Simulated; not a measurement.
**Si2BTe: what a guessed cell relaxes into**

The task: take a trial cell of Si2BTe to zero force and stress.

Computed with an electronic-structure code (DFT PBE, scalar-relativistic, plane waves, PAW, unless a step's input says otherwise).

2 further runs of the same task are left out: 1 that didn't finish, 1 set aside as unsound or not needed.

### 1 Starting point

The structure is tetragonal, space group P4/mmm (No. 123). The conventional cell has a = 3.032 Å, b = 3.032 Å, c = 8.577 Å, α = 90.00°, β = 90.00°, γ = 90.00°. Si (site symmetry 4mm) is surrounded by 4 Te at 3.03 Å and 4 B at 3.03 Å and 4 Si at 3.03 Å. B (site symmetry 4/mmm) has 8 Si at 3.03 Å and 4 B at 3.03 Å as nearest neighbours. Te (site symmetry 4/mmm) is surrounded by 8 Si at 3.03 Å and 4 Te at 3.03 Å.

As a file:

```
Si B Te
1.0
     3.03230    0.00000    0.00000
     0.00000    3.03230    0.00000
     0.00000    0.00000    8.57663
Si B Te
2 1 1
Direct
  0.50000 0.50000 0.75000
  0.50000 0.50000 0.25000
  0.00000 0.00000 0.00000
  0.00000 0.00000 0.50000
```

A structure generator made this guess: ordered superstructure of fcc (P4/mmm, No. 123). Its size is a rough estimate.

### 2 A first look at the guess

The input, input.yaml:

```yaml
crystal:
  lattice:
    - [3.03229522, 0.0, 0.0]
    - [0.0, 3.03229522, 0.0]
    - [0.0, 0.0, 8.57662605]
  atoms:
    - { symbol: Si, position: [0.5, 0.5, 0.75] }
    - { symbol: Si, position: [0.5, 0.5, 0.25] }
    - { symbol: B, position: [0.0, 0.0, 0.0] }
    - { symbol: Te, position: [0.0, 0.0, 0.5] }
basis:
  ecutwfc: 420
kpoints:
  mp_grid: { grid: [6, 6, 2] }
hamiltonian:
  xc: pbe
scf:
  occupations: { method: gaussian, width: 0.1 }
  lower_state_search: "off"
output:
  forces: true
  stress: true
  eigenvalues: true
```

Command:

```console
$ dft run input.yaml --threads 1 --pin off --max-ram 2048MiB --backend cpu --events-out ev --progress --plain --runs-dir out
```

Output, cut to the lines that bear on the results:

```text
Warning: RAYON_NUM_THREADS=1 ignored (pool sized by the plan → 1); use --threads N
[...]
Pseudopotentials: kind: paw
Pseudopotential: Si, paw, valence charge 4, recommended cutoff 420 eV (normal), Si.paw
Pseudopotential: B, paw, valence charge 3, recommended cutoff 420 eV (normal), B.paw
Pseudopotential: Te, paw, valence charge 16, recommended cutoff 420 eV (normal), Te.paw
Functional definition: PBE
[...]
Crystal: 4 atoms, lattice volume = 78.860 Å³
Basis set: ecut = 420 eV, 1525 PW (Γ), exchange–correlation on 48×48×120 points (8 copies of the dense FFT grid, shifted against one another)
Bands: 18, of which v1, the nominal top of the filled ones, is band 14 counted from 1 (13 counted from 0)
Symmetry: 16 space group operations
Space group: P4/mmm (ITA 123), of the structure as read, at distance tolerance 4.3e-5 Å
k-points: 20 of 72
[...]
SCF iter   1: F=—  HF=-8401.160730 eV  |F-HF|=—  |Δ(HF+E_count)|=         —  Δρ=2.67e-3  dr2=2.55e-2  ethr=1.77e-3  ⟨swp⟩=6.2  Hψ=1961  notcnv=0
[...]
SCF iter   7: F=-8401.158433 eV  HF=-8401.158433 eV  |F-HF|=2.91e-9  |Δ(HF+E_count)|=   1.78e-8  Δρ=2.21e-6  dr2=6.22e-9  ethr=3.70e-10  ⟨swp⟩=7.2  Hψ=1681  notcnv=0
[...]
SCF converged after 7 iterations
Free energy (F): -8401.158433 eV
[...]
E sigma→0 (E₀):  -8401.155289 eV
Entropy (-TS):   -0.006289 eV (-1.572 meV/atom)
Fermi energy:    8.449207 eV
[...]
--- Forces (eV/Å), atoms counted from 1 ---
  atom   1  Si     0.00000000     0.00000000     1.64045937
  atom   2  Si    -0.00000000     0.00000000    -1.64045937
  atom   3  B     -0.00000000     0.00000000     0.00000000
  atom   4  Te     0.00000000     0.00000000     0.00000000
[...]
--- Stress (GPa, compression-positive) ---
       -2.120471       0.000000       0.000000
        0.000000      -2.120471      -0.000000
        0.000000      -0.000000      -6.421329
  P = ⅓ Tr σ = -3.5541 GPa (-35.541 kbar)
--- Band table (eV; the first three rows and the last of 20) ---
  k-point 0: bands = ["-29.4918", "-29.4005", "-29.3722", "-29.3637", "-29.3637", "-6.6261", "-1.8939", "-0.8796", "3.6389", "4.1174", "9.1867", "9.1867", "11.0509", "11.3548", "11.6923", "11.6923", "12.6229", "12.6229"]
[...]
```

It took 1.9 s on 1 thread of Arm Neoverse V2, shared host; peak memory 0.33 GiB.

From the probe: pressure -3.6 GPa, largest force 1.64 eV/Å, gap on this mesh none (metal). A cheap, loose relaxation comes first.

### 3 Coarse relaxation

Changes to input.yaml since step 2:

```diff
@@ -23 +23,6 @@
   eigenvalues: true
+relax:
+  adjacent_minimum: "off"
+  f_tol: 0.04
+  max_steps: 70
+  cell: { stress_tol: 0.4 }
```

Command:

```console
$ dft run input.yaml --threads 1 --pin off --max-ram 2048MiB --backend cpu --events-out ev --progress --plain --runs-dir out
```

Output:

```text
Warning: RAYON_NUM_THREADS=1 ignored (pool sized by the plan → 1); use --threads N
Engine: dft, aarch64-unknown-linux-gnu
Pseudopotentials: kind: paw
Pseudopotential: Si, paw, valence charge 4, recommended cutoff 420 eV (normal), Si.paw
Pseudopotential: B, paw, valence charge 3, recommended cutoff 420 eV (normal), B.paw
Pseudopotential: Te, paw, valence charge 16, recommended cutoff 420 eV (normal), Te.paw
Functional definition: PBE
  parameter kappa = 0.804
  parameter beta = 0.06672455060314922
  exchange = pbe_x(kappa = kappa, mu = beta*pi^2/3)
  correlation = pbe_c(beta = beta)
Crystal: 4 atoms, lattice volume = 78.860 Å³
Basis set: ecut = 420 eV, 1525 PW (Γ), exchange–correlation on 48×48×120 points (8 copies of the dense FFT grid, shifted against one another)
Bands: 18, of which v1, the nominal top of the filled ones, is band 14 counted from 1 (13 counted from 0)
Symmetry: 16 space group operations
Space group: P4/mmm (ITA 123), of the structure as read, at distance tolerance 4.3e-5 Å
k-points: 20 of 72
Non-local potential: Si, projectors of the file, l = 0: 2, l = 1: 2, l = 2: 2
Non-local potential: B, projectors of the file, l = 0: 2, l = 1: 2, l = 2: 1
Non-local potential: Te, projectors of the file, l = 0: 2, l = 1: 2, l = 2: 2, l = 3: 2
PAW form: soft (Blöchl's): semilocal exchange-correlation on the pseudo side does not see the compensation charge
PAW one-centre angular grid: Si, 110 points (default); XC on 64 Gauss nodes
PAW one-centre angular grid: B, 110 points (default); XC on 64 Gauss nodes
PAW one-centre angular grid: Te, 590 points (default); XC on 64 Gauss nodes
Initial density: superposition of atomic densities (neutral atoms: chi_scale 0, normalization atom), corrected by the library's trained network
Initial wavefunctions: pseudopotential atomic-orbital guess
Functional: x = pbe(κ = 0.804, μ = 0.2195149727645171), c = pbe(β = 0.06672455060314922)
SCF iter   1: F=—  HF=-8401.160730 eV  |F-HF|=—  |Δ(HF+E_count)|=         —  Δρ=2.67e-3  dr2=2.55e-2  ethr=1.77e-3  ⟨swp⟩=6.2  Hψ=1961  notcnv=0
preconditioner: auto → Kerker (q_TF=auto, 2.282 Å⁻¹)  [metal: Δε(μ)=0.087 eV  Ē_g=7.408 eV  σ=0.100 eV  W_gap=0.46  n_scr=18 (ndim 8)  ℏωp=17.2 eV  f_vac=0.000  D(μ)=1.13/eV (n_scr^D=4)]
SCF iter   2: F=—  HF=-8401.159033 eV  |F-HF|=—  |Δ(HF+E_count)|=   1.70e-3  Δρ=1.52e-3  dr2=8.32e-3  ethr=9.46e-5  ⟨swp⟩=1.1  Hψ=523  notcnv=0  defer=1
SCF iter   3: F=—  HF=-8401.158520 eV  |F-HF|=—  |Δ(HF+E_count)|=   5.13e-4  Δρ=4.54e-4  dr2=4.99e-4  ethr=3.08e-5  ⟨swp⟩=1.8  Hψ=395  notcnv=0  defer=1
SCF iter   4: F=—  HF=-8401.158431 eV  |F-HF|=—  |Δ(HF+E_count)|=   8.93e-5  Δρ=1.67e-4  dr2=4.89e-5  ethr=1.85e-6  ⟨swp⟩=2.7  Hψ=620  notcnv=0  defer=1
SCF iter   5: F=—  HF=-8401.158433 eV  |F-HF|=—  |Δ(HF+E_count)|=   1.89e-6  Δρ=4.78e-5  dr2=3.04e-6  ethr=1.81e-7  ⟨swp⟩=1.8  Hψ=400  notcnv=0  defer=1
SCF iter   6: F=—  HF=-8401.158433 eV  |F-HF|=—  |Δ(HF+E_count)|=   2.10e-7  Δρ=1.10e-5  dr2=1.30e-7  ethr=1.13e-8  ⟨swp⟩=2.0  Hψ=509  notcnv=0  defer=1
SCF iter   7: F=-8401.158433 eV  HF=-8401.158433 eV  |F-HF|=2.74e-9  |Δ(HF+E_count)|=   1.81e-8  Δρ=2.21e-6  dr2=6.03e-9  ethr=3.70e-10  ⟨swp⟩=7.3  Hψ=1682  notcnv=0
SCF 1 converged in 7 iterations: F = -8401.158433 eV  dr2 = 6.03e-9
relax step   1: F+E_penalty+E_count = -8401.15843316 eV  Δ(F+E_penalty+E_count) = +0.000e0 eV  max|allowed force component| = 1.640e0 eV/Å  Δτ_max = 0.0000 Å  P = -3.554 GPa  Ω = 78.860 Å³  (7 SCF iters, dr2 threshold 1.00e-7 eV, accepted)
Crystal: 4 atoms, lattice volume = 75.916 Å³
Basis set: ecut = 420 eV, 1451 PW (Γ), exchange–correlation on 48×48×120 points (8 copies of the dense FFT grid, shifted against one another)
Initial density: handed on by an earlier stage of this run
Initial wavefunctions: those handed on with the density
iter 1 solved again at ethr=1.27e-3 eV; its pass at ethr=3.10e-3 eV (dr2=3.43e-1 eV) is discarded
SCF iter   1: F=—  HF=-8401.871462 eV  |F-HF|=—  |Δ(HF+E_count)|=         —  Δρ=8.18e-3  dr2=3.46e-1  ethr=1.27e-3  ⟨swp⟩=1.0  Hψ=2344  notcnv=0
preconditioner: auto → Kerker (q_TF=auto, 2.296 Å⁻¹)  [metal: Δε(μ)=0.087 eV  Ē_g=7.446 eV  σ=0.100 eV  W_gap=0.42  n_scr=18 (ndim 8)  ℏωp=17.6 eV  f_vac=0.000  D(μ)=2.59/eV (n_scr^D=18)]
SCF iter   2: F=—  HF=-8401.844344 eV  |F-HF|=—  |Δ(HF+E_count)|=   2.71e-2  Δρ=3.01e-3  dr2=1.85e-2  ethr=1.27e-3  ⟨swp⟩=2.0  Hψ=433  notcnv=0
SCF iter   3: F=—  HF=-8401.842896 eV  |F-HF|=—  |Δ(HF+E_count)|=   1.45e-3  Δρ=1.52e-3  dr2=2.68e-3  ethr=6.85e-5  ⟨swp⟩=1.4  Hψ=391  notcnv=0
SCF iter   4: F=—  HF=-8401.842762 eV  |F-HF|=—  |Δ(HF+E_count)|=   1.34e-4  Δρ=2.40e-4  dr2=4.95e-5  ethr=9.91e-6  ⟨swp⟩=1.6  Hψ=378  notcnv=0
SCF iter   5: F=—  HF=-8401.842742 eV  |F-HF|=—  |Δ(HF+E_count)|=   2.02e-5  Δρ=6.30e-5  dr2=7.79e-6  ethr=1.83e-7  ⟨swp⟩=2.8  Hψ=628  notcnv=0
SCF iter   6: F=—  HF=-8401.842742 eV  |F-HF|=—  |Δ(HF+E_count)|=   1.72e-7  Δρ=1.24e-5  dr2=4.39e-7  ethr=2.89e-8  ⟨swp⟩=2.2  Hψ=467  notcnv=0
SCF iter   7: F=-8401.842742 eV  HF=-8401.842742 eV  |F-HF|=2.04e-9  |Δ(HF+E_count)|=   3.23e-8  Δρ=2.55e-6  dr2=7.95e-9  ethr=1.48e-9  ⟨swp⟩=5.5  Hψ=1577  notcnv=0
SCF 2 converged in 7 iterations: F = -8401.842742 eV  dr2 = 7.95e-9
relax step   2: F+E_penalty+E_count = -8401.84274203 eV  Δ(F+E_penalty+E_count) = -6.843e-1 eV  max|allowed force component| = 1.488e0 eV/Å  Δτ_max = 0.1957 Å  P = -5.240 GPa  Ω = 75.916 Å³  energy of the carried Pulay correction = +6.881e-4 eV  (7 SCF iters, dr2 threshold 4.00e-7 eV, accepted)
Crystal: 4 atoms, lattice volume = 70.940 Å³
Basis set: ecut = 420 eV, 1351 PW (Γ), exchange–correlation on 48×48×120 points (8 copies of the dense FFT grid, shifted against one another)
SCF iter   1: F=—  HF=-8402.790620 eV  |F-HF|=—  |Δ(HF+E_count)|=         —  Δρ=1.31e-2  dr2=1.03e0  ethr=3.10e-3  ⟨swp⟩=6.1  Hψ=1819  notcnv=0
preconditioner: auto → Kerker (q_TF=auto, 2.323 Å⁻¹)  [metal: Δε(μ)=0.032 eV  Ē_g=7.742 eV  σ=0.100 eV  W_gap=0.18  n_scr=16 (ndim 8)  ℏωp=18.2 eV  f_vac=0.000  D(μ)=4.05/eV (n_scr^D=48)]
SCF iter   2: F=—  HF=-8402.708215 eV  |F-HF|=—  |Δ(HF+E_count)|=   8.24e-2  Δρ=4.69e-3  dr2=1.41e-1  ethr=3.10e-3  ⟨swp⟩=1.4  Hψ=527  notcnv=0  defer=1
SCF iter   3: F=—  HF=-8402.695271 eV  |F-HF|=—  |Δ(HF+E_count)|=   1.29e-2  Δρ=2.04e-3  dr2=1.32e-2  ethr=5.21e-4  ⟨swp⟩=1.6  Hψ=360  notcnv=0  defer=11
SCF iter   4: F=—  HF=-8402.693671 eV  |F-HF|=—  |Δ(HF+E_count)|=   1.60e-3  Δρ=3.98e-4  dr2=1.37e-4  ethr=4.89e-5  ⟨swp⟩=1.9  Hψ=415  notcnv=0  defer=11
SCF iter   5: F=—  HF=-8402.693662 eV  |F-HF|=—  |Δ(HF+E_count)|=   8.61e-6  Δρ=1.35e-4  dr2=1.29e-5  ethr=5.09e-7  ⟨swp⟩=2.9  Hψ=701  notcnv=0  defer=11
SCF iter   6: F=—  HF=-8402.693663 eV  |F-HF|=—  |Δ(HF+E_count)|=   4.96e-7  Δρ=2.35e-5  dr2=4.28e-7  ethr=4.80e-8  ⟨swp⟩=2.5  Hψ=620  notcnv=0  defer=11
SCF iter   7: F=-8402.693663 eV  HF=-8402.693663 eV  |F-HF|=6.39e-9  |Δ(HF+E_count)|=   1.80e-8  Δρ=5.40e-6  dr2=2.71e-8  ethr=1.48e-9  ⟨swp⟩=7.5  Hψ=1733  notcnv=0
SCF 3 converged in 7 iterations: F = -8402.693663 eV  dr2 = 2.71e-8
relax step   3: F+E_penalty+E_count = -8402.69366285 eV  Δ(F+E_penalty+E_count) = -8.509e-1 eV  max|allowed force component| = 1.983e0 eV/Å  Δτ_max = 0.1964 Å  P = -4.572 GPa  Ω = 70.940 Å³  energy of the carried Pulay correction = +1.913e-3 eV  (7 SCF iters, dr2 threshold 4.00e-7 eV, accepted)
[... from here on, the SCF cycles and remarks between the steps are left out ...]
relax step   4: F+E_penalty+E_count = -8403.62092214 eV  Δ(F+E_penalty+E_count) = -9.273e-1 eV  max|allowed force component| = 2.113e0 eV/Å  Δτ_max = 0.1990 Å  P = -3.300 GPa  Ω = 67.230 Å³  energy of the carried Pulay correction = +2.880e-3 eV  (6 SCF iters, dr2 threshold 4.00e-7 eV, accepted)
relax step   5: F+E_penalty+E_count = -8404.04732440 eV  Δ(F+E_penalty+E_count) = -4.264e-1 eV  max|allowed force component| = 1.320e-1 eV/Å  Δτ_max = 0.1913 Å  P = +0.843 GPa  Ω = 65.277 Å³  energy of the carried Pulay correction = +3.410e-3 eV  (8 SCF iters, dr2 threshold 4.00e-7 eV, accepted)
relax step   6: F+E_penalty+E_count = -8404.07911422 eV  Δ(F+E_penalty+E_count) = -3.179e-2 eV  max|allowed force component| = 4.664e-2 eV/Å  Δτ_max = 0.0279 Å  P = +1.235 GPa  Ω = 65.667 Å³  energy of the carried Pulay correction = +3.303e-3 eV  (5 SCF iters, dr2 threshold 4.00e-7 eV, accepted)
relax step   7: F+E_penalty+E_count = -8404.08686797 eV  Δ(F+E_penalty+E_count) = -7.754e-3 eV  max|allowed force component| = 6.598e-3 eV/Å  Δτ_max = 0.0063 Å  P = -0.067 GPa  Ω = 66.931 Å³  energy of the carried Pulay correction = +2.960e-3 eV  (6 SCF iters, dr2 threshold 4.00e-7 eV, accepted)
relax step   8: F+E_penalty+E_count = -8404.08835927 eV  Δ(F+E_penalty+E_count) = -1.491e-3 eV  max|allowed force component| = 1.061e-2 eV/Å  Δτ_max = 0.0036 Å  P = +0.027 GPa  Ω = 67.066 Å³  energy of the carried Pulay correction = +2.924e-3 eV  (5 SCF iters, dr2 threshold 4.00e-7 eV, accepted)
relax step   9: F+E_penalty+E_count = -8404.12148711 eV  Δ(F+E_penalty+E_count) = -3.313e-2 eV  max|allowed force component| = 4.909e-1 eV/Å  Δτ_max = 0.0269 Å  P = +0.640 GPa  Ω = 68.813 Å³  energy of the carried Pulay correction = +2.462e-3 eV  (6 SCF iters, dr2 threshold 4.00e-7 eV, accepted)
relax step  10: F+E_penalty+E_count = -8404.17993084 eV  Δ(F+E_penalty+E_count) = -5.844e-2 eV  max|allowed force component| = 2.802e-1 eV/Å  Δτ_max = 0.0759 Å  P = +1.341 GPa  Ω = 71.310 Å³  energy of the carried Pulay correction = +1.819e-3 eV  (6 SCF iters, dr2 threshold 4.00e-7 eV, accepted)
relax step  11: F+E_penalty+E_count = -8403.20732989 eV  Δ(F+E_penalty+E_count) = +9.726e-1 eV  max|allowed force component| = 4.893e0 eV/Å  Δτ_max = 0.1931 Å  P = +4.859 GPa  Ω = 74.627 Å³  energy of the carried Pulay correction = +9.977e-4 eV  (8 SCF iters, dr2 threshold 4.00e-7 eV, rejected (line search))
relax step  12: F+E_penalty+E_count = -8404.19870947 eV  Δ(F+E_penalty+E_count) = -1.878e-2 eV  max|allowed force component| = 1.627e-2 eV/Å  Δτ_max = 0.0384 Å  P = +0.365 GPa  Ω = 73.672 Å³  energy of the carried Pulay correction = +1.231e-3 eV  (10 SCF iters, accepted)
relax step  13: F+E_penalty+E_count = -8404.19285339 eV  Δ(F+E_penalty+E_count) = +5.856e-3 eV  max|allowed force component| = 1.746e-1 eV/Å  Δτ_max = 0.0183 Å  P = +0.445 GPa  Ω = 74.815 Å³  energy of the carried Pulay correction = +9.521e-4 eV  (6 SCF iters, dr2 threshold 4.00e-7 eV, rejected (line search))
relax step  14: F+E_penalty+E_count = -8404.19933618 eV  Δ(F+E_penalty+E_count) = -6.267e-4 eV  max|allowed force component| = 1.568e-3 eV/Å  Δτ_max = 0.0115 Å  P = -0.163 GPa  Ω = 74.762 Å³  energy of the carried Pulay correction = +9.651e-4 eV  (8 SCF iters, accepted)
Basis set: ecut = 420 eV, 1467 PW (Γ), exchange–correlation on 40×40×128 points (8 copies of the dense FFT grid, shifted against one another)
Initial wavefunctions: pseudopotential atomic-orbital guess (no wavefunctions were taken with the density)
iter 1 solved again at ethr=2.26e-7 eV; its pass at ethr=3.10e-3 eV (dr2=6.10e-5 eV) is discarded
SCF iter   1: F=—  HF=-8404.198854 eV  |F-HF|=—  |Δ(HF+E_count)|=         —  Δρ=1.69e-4  dr2=1.16e-6  ethr=2.26e-7  ⟨swp⟩=3.0  Hψ=2881  notcnv=0
preconditioner: auto → Kerker (q_TF=auto, 2.302 Å⁻¹)  [metal: Δε(μ)=0.085 eV  Ē_g=8.272 eV  σ=0.100 eV  W_gap=0.39  n_scr=18 (ndim 8)  ℏωp=17.7 eV  f_vac=0.000  D(μ)=3.00/eV (n_scr^D=26)]
SCF iter   2: F=—  HF=-8404.198970 eV  |F-HF|=—  |Δ(HF+E_count)|=   1.16e-4  Δρ=8.69e-5  dr2=3.10e-7  ethr=4.28e-9  ⟨swp⟩=2.7  Hψ=604  notcnv=0
SCF iter   3: F=—  HF=-8404.199008 eV  |F-HF|=—  |Δ(HF+E_count)|=   3.88e-5  Δρ=4.41e-6  dr2=3.09e-9  ethr=1.15e-9  ⟨swp⟩=2.0  Hψ=530  notcnv=0
iter 4 did not close the SCF: its close was put off for the readings that it lacked (scf_convergence_deferred on its scf_iter line)
SCF iter   4: F=-8404.199008 eV  HF=-8404.199008 eV  |F-HF|=1.04e-9  |Δ(HF+E_count)|=   3.81e-8  Δρ=7.40e-7  dr2=2.54e-10  ethr=1.15e-11  ⟨swp⟩=2.0  Hψ=529  notcnv=0
iter 5 did not close the SCF: its close was put off for the readings that it lacked (scf_convergence_deferred on its scf_iter line)
SCF iter   5: F=-8404.199008 eV  HF=-8404.199008 eV  |F-HF|=1.46e-11  |Δ(HF+E_count)|=   1.11e-9  Δρ=1.32e-7  dr2=3.50e-11  ethr=1.00e-12  ⟨swp⟩=2.4  Hψ=497  notcnv=0
SCF iter   6: F=-8404.199008 eV  HF=-8404.199008 eV  |F-HF|=1.82e-12  |Δ(HF+E_count)|=  1.27e-11  Δρ=4.00e-8  dr2=2.36e-12  ethr=1.00e-12  ⟨swp⟩=2.0  Hψ=1043  notcnv=0
SCF 15 converged in 6 iterations: F = -8404.199008 eV  dr2 = 2.36e-12
relax step  15: F+E_penalty+E_count = -8404.19900837 eV  Δ(F+E_penalty+E_count) = +3.278e-4 eV  max|allowed force component| = 7.086e-4 eV/Å  Δτ_max = 0.0000 Å  P = -0.157 GPa  Ω = 74.762 Å³  stress off target by 2.03e-1 GPa  SCF on the basis re-selected at this cell (its energy is not comparable with the rows above)  (6 SCF iters)
basis re-selected at this cell: Δ(F+E_penalty+E_count) = +3.278e-4 eV, ΔP = +0.006 GPa vs the last step (what re-selecting the basis moved, of the pressure what is left beyond the Pulay correction that the steps carried, after the strain that the cell walked since its last selection, with what the two solves' SCF thresholds leave and, on support functions, any second-order correction that the steps lacked; it is no measure of the basis error at this ecutwfc). The dense FFT grid was sized anew with the basis: this SCF ran on 20×20×64 points, the steps before it on 24×24×60, so part of this shift can come from that change (see relax.cell in the input reference). This SCF's stress stands 2.03e-1 GPa from its target on what of the cell is left free (relax.cell.stress_tol is 4.00e-1 GPa) and its largest allowed force component is 7.09e-4 eV/Å (relax.f_tol is 4.00e-2 eV/Å): within both
SCF converged after 6 iterations
Free energy (F): -8404.199008 eV
Harris-Foulkes:  -8404.199008 eV  (|F-HF|=1.82e-12)
Internal energy: -8404.184022 eV  (E = F + TS)
E sigma→0 (E₀):  -8404.191515 eV
Entropy (-TS):   -0.014987 eV (-3.747 meV/atom)
Fermi energy:    8.735050 eV
--- Per-component energies (eV) ---
  E_band       = -230.653360
  E_kinetic    = 302.123748
  E_local      = -1954.276985  (includes V_loc(G=0)·N_el)
  E_nonlocal   = -246.153370
  E_hartree    = 1143.602444
  E_xc         = -265.525198
  E_vxc        = -233.996918  (∫ρ·V_xc dr)
  E_paw        = -5764.514660  (= ΣΔE_a)
  E_vpaw       = -385.554477  (= ΣTr[D̂ρ^β])
  E_aug_tail   = -0.000166  (compensation charges beyond the density's cutoff)
  E_ewald      = -1619.439835
  E_smearing   = -0.014987  (= −TS)
  E_closure    = 0.000000  (closes the sum)
  Σ components = -8404.199008   (vs F -8404.199008, Δ=0.00e0)
--- Forces (eV/Å), atoms counted from 1 ---
  atom   1  Si    -0.00000000     0.00000000    -0.00070861
  atom   2  Si     0.00000000    -0.00000000     0.00070861
  atom   3  B      0.00000000    -0.00000000     0.00000000
  atom   4  Te     0.00000000    -0.00000000     0.00000000
  max |Σ_I F_I| component: 9.69e-27 eV/Å
--- Stress (GPa, compression-positive) ---
       -0.203263      -0.000000      -0.000000
       -0.000000      -0.203263      -0.000000
       -0.000000      -0.000000      -0.063351
  P = ⅓ Tr σ = -0.1566 GPa (-1.566 kbar)
--- Band table (eV; the first three rows and the last of 20) ---
  k-point 0: bands = ["-28.8713", "-28.6657", "-28.5671", "-28.5285", "-28.5285", "-5.6004", "-4.9139", "-0.7423", "4.2919", "4.4768", "9.0098", "9.0098", "10.2407", "12.3733", "12.3733", "12.6777", "14.0556", "14.9313"]
  k-point 1: bands = ["-28.8713", "-28.6657", "-28.5671", "-28.5285", "-28.5285", "-5.5691", "-4.9675", "-0.5828", "2.9404", "6.7066", "8.5498", "9.0110", "9.0110", "12.3554", "12.3554", "12.6853", "14.0651", "15.1551"]
  k-point 2: bands = ["-28.8375", "-28.6787", "-28.5513", "-28.5429", "-28.5274", "-5.1183", "-4.4598", "-0.2595", "4.7695", "4.8916", "6.0456", "8.6508", "9.4209", "9.8585", "12.1909", "12.8555", "13.4638", "15.3464"]
  k-point 19: bands = ["-28.7802", "-28.5797", "-28.5797", "-28.5788", "-28.4579", "0.9938", "2.8686", "2.8758", "2.8758", "4.0496", "4.1837", "4.1837", "7.0610", "7.9082", "7.9082", "8.2068", "9.6329", "10.0627"]
--- Relaxed structure (14 steps of the walk, 12 accepted, 1 SCFs on fresh bases) ---
  F+E_penalty+E_count = -8404.19900837 eV   max|allowed force component| = 7.086e-4 eV/Å   (the final SCF, on the basis selected at the relaxed cell)
  cell:  # Å, volume = 74.7618 Å³
    - [2.8676281403865493, -2.73218773585806e-33, 1.6273965579316543e-32]
    - [-1.4384415182554895e-33, 2.86762814038655, -1.610373581384252e-32]
    - [4.5644539680252404e-32, -4.554824318303668e-32, 9.091471017941421]
  atoms:
    - { symbol: Si, position: [0.5, 0.5, 0.8634076391327066] }
    - { symbol: Si, position: [0.5, 0.5, 0.1365923608672932] }
    - { symbol: B, position: [-4.31926917793459e-33, 8.066858689679675e-34, -1.2388532773161937e-18] }
    - { symbol: Te, position: [3.468398018160168e-33, -5.775333062243998e-34, 0.49999999999999994] }
```

It took 31 s on 1 thread of Arm Neoverse V2, shared host; peak memory 0.35 GiB.

Relaxation path:

```csv
step,E - E(step 1) (eV/cell),largest force component (eV/Å),pressure (GPa),volume (Å³)
1,0.0000,1.6405,-3.55,78.86
2,-0.6843,1.4878,-5.24,75.92
3,-1.5352,1.9825,-4.57,70.94
4,-2.4625,2.1130,-3.30,67.23
5,-2.8889,0.1320,0.84,65.28
6,-2.9207,0.0466,1.23,65.67
7,-2.9284,0.0066,-0.07,66.93
8,-2.9299,0.0106,0.03,67.07
9,-2.9631,0.4909,0.64,68.81
10,-3.0215,0.2802,1.34,71.31
11,-2.0489,4.8929,4.86,74.63
12,-3.0403,0.0163,0.36,73.67
13,-3.0344,0.1746,0.45,74.82
14,-3.0409,0.0016,-0.16,74.76
15,-3.0406,0.0007,-0.16,74.76
```

Step 1 is the start. Step 15 repeats the geometry before it on a plane-wave basis chosen anew for that cell, so its energy need not be comparable with the rows above. Steps 11, 13 were tried and not accepted.

|  | before | after | change |
| --- | --- | --- | --- |
| a (Å) | 3.032 | 2.868 | -5.4 % |
| b (Å) | 3.032 | 2.868 | -5.4 % |
| c (Å) | 8.577 | 9.091 | +6.0 % |
| volume (Å³/atom) | 19.72 | 18.69 | -5.2 % |
| shortest distance (Å) | 3.032 | 2.378 | -21.6 % |
| space group (0.01 Å) | P4/mmm | P4/mmm | same |

The run keeps the 16 symmetry operations of the start, so it could not have lowered the symmetry.

(Part 1 of 2 ends here.)
